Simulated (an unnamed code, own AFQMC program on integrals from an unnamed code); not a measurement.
# The bromine atom (doublet): AFQMC on the coupled-cluster ladder, cc-pVDZ, part 2 of 2

unnamed code, Gaussian basis, and an in-house AFQMC program on its integrals; all values are calculated; cc-pVDZ, frozen cores.

### 14 Phaseless AFQMC, CISD trial on UHF

It reads the integrals that the CCSD(T) run on this determinant wrote.

Started as:

```
$ afqmc ham --method phaseless --trial cisd --walkers 4000 --populations 20 --least-time 60 --time-step 0.005 --steps-per-block 50 --equilibration-blocks 28 --max-blocks 4000 --target-error 0.0001 --factor-cut 1e-05 --start spin_pure --seed 350 --release-times 0.24,0.5,1,1.5 --release-step 0.02 --release-every 3 --taylor-order 6
```

The program printed:

```text
orbitals 13  electrons 4 3  factors 69 of 193
reference energy -2572.36837403 Eh
CCSD correlation -0.10668369 Eh in 8 cycles, weight of the determinant in the CISD state 0.9509
energy of the start -2572.475004 Eh
 block  time / (1/Eh)  mean weight  energy / Eh
     1     0.250  1.0000  -2572.474420
     2     0.500  0.9999  -2572.474731
     3     0.750  1.0001  -2572.475261
     4     1.000  0.9998  -2572.475684
     5     1.250  1.0000  -2572.475820
     6     1.500  0.9999  -2572.475832
     7     1.750  1.0001  -2572.475934
     8     2.000  0.9999  -2572.476096
     9     2.250  1.0001  -2572.476077
    10     2.500  1.0001  -2572.476168
    11     2.750  0.9999  -2572.476209
    12     3.000  0.9999  -2572.476371
    13     3.250  1.0000  -2572.476366
    14     3.500  1.0001  -2572.476291
    15     3.750  1.0001  -2572.476280
    16     4.000  0.9997  -2572.476208
    17     4.250  1.0002  -2572.476174
    18     4.500  1.0002  -2572.476272
    19     4.750  1.0001  -2572.476145
    20     5.000  0.9999  -2572.476060
    21     5.250  0.9998  -2572.476347
    22     5.500  1.0000  -2572.476301
    23     5.750  1.0000  -2572.476148
    24     6.000  1.0000  -2572.476212
    25     6.250  0.9999  -2572.476374
    26     6.500  0.9999  -2572.476337
    27     6.750  1.0001  -2572.476080
    28     7.000  0.9999  -2572.476201
    29     7.250  0.9999  -2572.476034
    30     7.500  0.9999  -2572.476135
    31     7.750  1.0001  -2572.476300
    32     8.000  1.0000  -2572.476333
    33     8.250  0.9998  -2572.476169
    34     8.500  0.9999  -2572.475962
    35     8.750  1.0000  -2572.476322
    36     9.000  0.9999  -2572.476207
    37     9.250  1.0000  -2572.476384
    38     9.500  0.9998  -2572.476360
    39     9.750  1.0000  -2572.476436
    40    10.000  0.9998  -2572.476229
    41    10.250  0.9997  -2572.476097
    42    10.500  0.9999  -2572.475940
    43    10.750  1.0001  -2572.475984
    44    11.000  1.0000  -2572.476028
    45    11.250  0.9999  -2572.476245
    46    11.500  1.0000  -2572.476249
    47    11.750  0.9999  -2572.476376
    48    12.000  1.0000  -2572.476296
    49    12.250  1.0001  -2572.476120
    50    12.500  0.9999  -2572.476122
    51    12.750  0.9999  -2572.476153
    52    13.000  1.0001  -2572.476057
    53    13.250  1.0001  -2572.476089
    54    13.500  1.0001  -2572.476105
    55    13.750  0.9998  -2572.475909
    56    14.000  1.0000  -2572.476043
    57    14.250  1.0001  -2572.476048
    58    14.500  1.0001  -2572.476199
    59    14.750  0.9997  -2572.475936
    60    15.000  0.9999  -2572.475942
    61    15.250  1.0001  -2572.476018
    62    15.500  1.0003  -2572.476205
    63    15.750  0.9999  -2572.476365
    64    16.000  0.9999  -2572.476304
    65    16.250  1.0000  -2572.476311
    66    16.500  1.0001  -2572.476136
    67    16.750  1.0001  -2572.476158
    68    17.000  0.9999  -2572.476091
    69    17.250  0.9998  -2572.476046
    70    17.500  1.0002  -2572.476203
    71    17.750  1.0001  -2572.476042
    72    18.000  1.0003  -2572.476316
    73    18.250  0.9997  -2572.476288
    74    18.500  1.0003  -2572.476469
    75    18.750  1.0001  -2572.476362
    76    19.000  0.9998  -2572.476029
    77    19.250  1.0000  -2572.475993
    78    19.500  1.0001  -2572.476250
error from the spread of 20 populations
released: time / (1/Eh)  energy / Eh  error  mean overlap
  0.24  -2572.476176  0.000029  1.0003
  0.50  -2572.476199  0.000022  1.0007
  1.00  -2572.476218  0.000024  1.0008
  1.50  -2572.476194  0.000022  1.0040
energy -2572.476168 +/- 0.000021 Eh
```

Energy -70000.6426 ± 0.0006 eV. Caveats: constraint bias not in the error.

### 15 Phaseless AFQMC, single-determinant trial on UHF

It reads the integrals that the CCSD(T) run on this determinant wrote.

Started as:

```
$ afqmc ham --method phaseless --trial hf --walkers 4000 --populations 20 --least-time 40 --time-step 0.005 --steps-per-block 20 --equilibration-blocks 112 --max-blocks 4000 --target-error 0.00048 --factor-cut 1e-05 --start spin_pure --seed 9521 --taylor-order 6
```

The program printed:

```text
orbitals 13  electrons 4 3  factors 69 of 193
reference energy -2572.36837403 Eh
CCSD correlation -0.10668369 Eh in 8 cycles, weight of the determinant in the CISD state 0.9509
energy of the start -2572.368430 Eh
 block  time / (1/Eh)  mean weight  energy / Eh
     1     0.100  1.0007  -2572.388830
     2     0.200  1.0008  -2572.405263
     3     0.300  1.0007  -2572.418436
     4     0.400  1.0006  -2572.430054
     5     0.500  1.0007  -2572.438355
     6     0.600  1.0004  -2572.445086
     7     0.700  1.0004  -2572.449663
     8     0.800  1.0003  -2572.455762
     9     0.900  1.0003  -2572.459090
    10     1.000  1.0002  -2572.461749
    11     1.100  1.0002  -2572.464334
    16     1.600  1.0002  -2572.470634
    21     2.100  0.9997  -2572.472147
    26     2.600  0.9999  -2572.471946
    31     3.100  1.0001  -2572.476883
    36     3.600  0.9999  -2572.474638
    41     4.100  1.0000  -2572.476806
    46     4.600  0.9999  -2572.475869
    51     5.100  0.9998  -2572.475986
    56     5.600  1.0001  -2572.476795
    61     6.100  0.9999  -2572.472609
    66     6.600  0.9997  -2572.474285
    71     7.100  1.0001  -2572.475169
    76     7.600  1.0001  -2572.475434
    81     8.100  1.0000  -2572.475564
    86     8.600  0.9997  -2572.475278
    91     9.100  1.0001  -2572.475579
    96     9.600  1.0000  -2572.473240
   101    10.100  1.0000  -2572.475714
   106    10.600  1.0000  -2572.473487
   111    11.100  0.9999  -2572.475057
   116    11.600  0.9999  -2572.475715
   121    12.100  1.0001  -2572.472563
   126    12.600  1.0001  -2572.475453
   131    13.100  0.9997  -2572.475032
   136    13.600  1.0002  -2572.475418
   141    14.100  1.0000  -2572.475290
   146    14.600  1.0000  -2572.476965
   151    15.100  1.0000  -2572.474506
   156    15.600  1.0000  -2572.476580
   161    16.100  0.9994  -2572.475937
   166    16.600  0.9995  -2572.474295
   171    17.100  1.0002  -2572.473637
   176    17.600  1.0002  -2572.473562
   181    18.100  0.9998  -2572.474862
   186    18.600  0.9995  -2572.473586
   191    19.100  1.0003  -2572.473084
   196    19.600  1.0003  -2572.474735
   201    20.100  0.9997  -2572.475659
   206    20.600  1.0002  -2572.474261
   211    21.100  1.0001  -2572.473847
error from the spread of 20 populations
energy -2572.474699 +/- 0.000474 Eh
```

Energy -70000.6026 ± 0.0129 eV. Caveats: constraint bias not in the error.

### 16 Free-projection AFQMC, CISD trial on UHF

It reads the integrals that the CCSD(T) run on this determinant wrote.

Started as:

```
$ afqmc ham --method free --trial cisd --walkers 4000 --time-step 0.03 --max-blocks 4000 --target-error 0.00019 --factor-cut 1e-05 --seed 9689 --times 0,0.3,0.6,1.2,1.8,2.4,3.6,4.8,6 --taylor-order 8
```

The program printed:

```text
orbitals 13  electrons 4 3  factors 69 of 193
reference energy -2572.36837403 Eh
CCSD correlation -0.10668369 Eh in 8 cycles, weight of the determinant in the CISD state 0.9509
repeat  energy at the last time / Eh  error
    10  -2572.476152  0.000046
    20  -2572.476194  0.000028
    30  -2572.476195  0.000020
time / (1/Eh)  energy / Eh  error  mean overlap
  0.00  -2572.475061  0.000008  1.0516
  0.30  -2572.475777  0.000008  1.0509
  0.60  -2572.476028  0.000009  1.0506
  1.20  -2572.476182  0.000013  1.0510
  1.80  -2572.476211  0.000010  1.0494
  2.40  -2572.476213  0.000012  1.0513
  3.60  -2572.476211  0.000015  1.0511
  4.80  -2572.476229  0.000016  1.0478
  6.00  -2572.476195  0.000019  1.0497
energy -2572.476195 +/- 0.000019 Eh
```

Hardware: 1 × NVIDIA H100 80GB HBM3 with 2 threads of AMD EPYC 7R13 (Zen 3), shared host.

Energy -70000.6433 ± 0.0005 eV. Caveats: remainder of the start not in the error.

### 17 All levels side by side

The full CI on restricted orbitals is not used as the yardstick for these unrestricted rows.

On the UHF determinant, counted from CCSDTQ (a yardstick, not exact):

```
                                                              level  energy (eV)  from CCSDTQ (kcal/mol)  statistical error (kcal/mol)
                                                                 HF  -69997.7094                  +67.67                                    
                                                                MP2  -70000.2254                   +9.65                                    
                                                               CCSD  -70000.6124                   +0.72                                    
                                                            CCSD(T)  -70000.6354                   +0.19                                    
                                                           CCSDT(Q)  -70000.6433                   +0.01                                    
                                                             CCSDTQ  -70000.6438                    0.00                                    
              Phaseless AFQMC, CISD trial, step 0.005, 4000 walkers  -70000.6426                   +0.03                          0.01
Phaseless AFQMC, single-determinant trial, step 0.005, 4000 walkers  -70000.6026                   +0.95                          0.30
         Free-projection AFQMC, CISD trial, step 0.03, 4000 walkers  -70000.6433                   +0.01                          0.01
```

The functionals' totals stand on their own zeros and serve differences with other points: PBE -70033.747 eV; r2SCAN -70043.893 eV; PBE0 -70036.250 eV; B3LYP -70045.179 eV; wB97M-V -70040.491 eV; B2PLYP -70032.680 eV.

### 18 Summary of results

What follows sums up all 2 parts.

```
                                                    quantity                  value
                                  CCSD(T) on UHF from CCSDTQ         +0.19 kcal/mol
              Phaseless AFQMC, CISD trial on UHF from CCSDTQ  +0.03 ± 0.01 kcal/mol
Phaseless AFQMC, single-determinant trial on UHF from CCSDTQ  +0.95 ± 0.30 kcal/mol
        Free-projection AFQMC, CISD trial on UHF from CCSDTQ  +0.01 ± 0.01 kcal/mol
```

On UHF the phaseless walk with the CISD trial lies +0.03 kcal/mol from CCSDTQ, within three error bars. Free projection has no constraint; at the last time it gives +0.01 ± 0.01 kcal/mol, and from a start that isn't spin pure other spins can mix in. Error bars are statistical and leave out the constraint, the time step and what remains of the start.
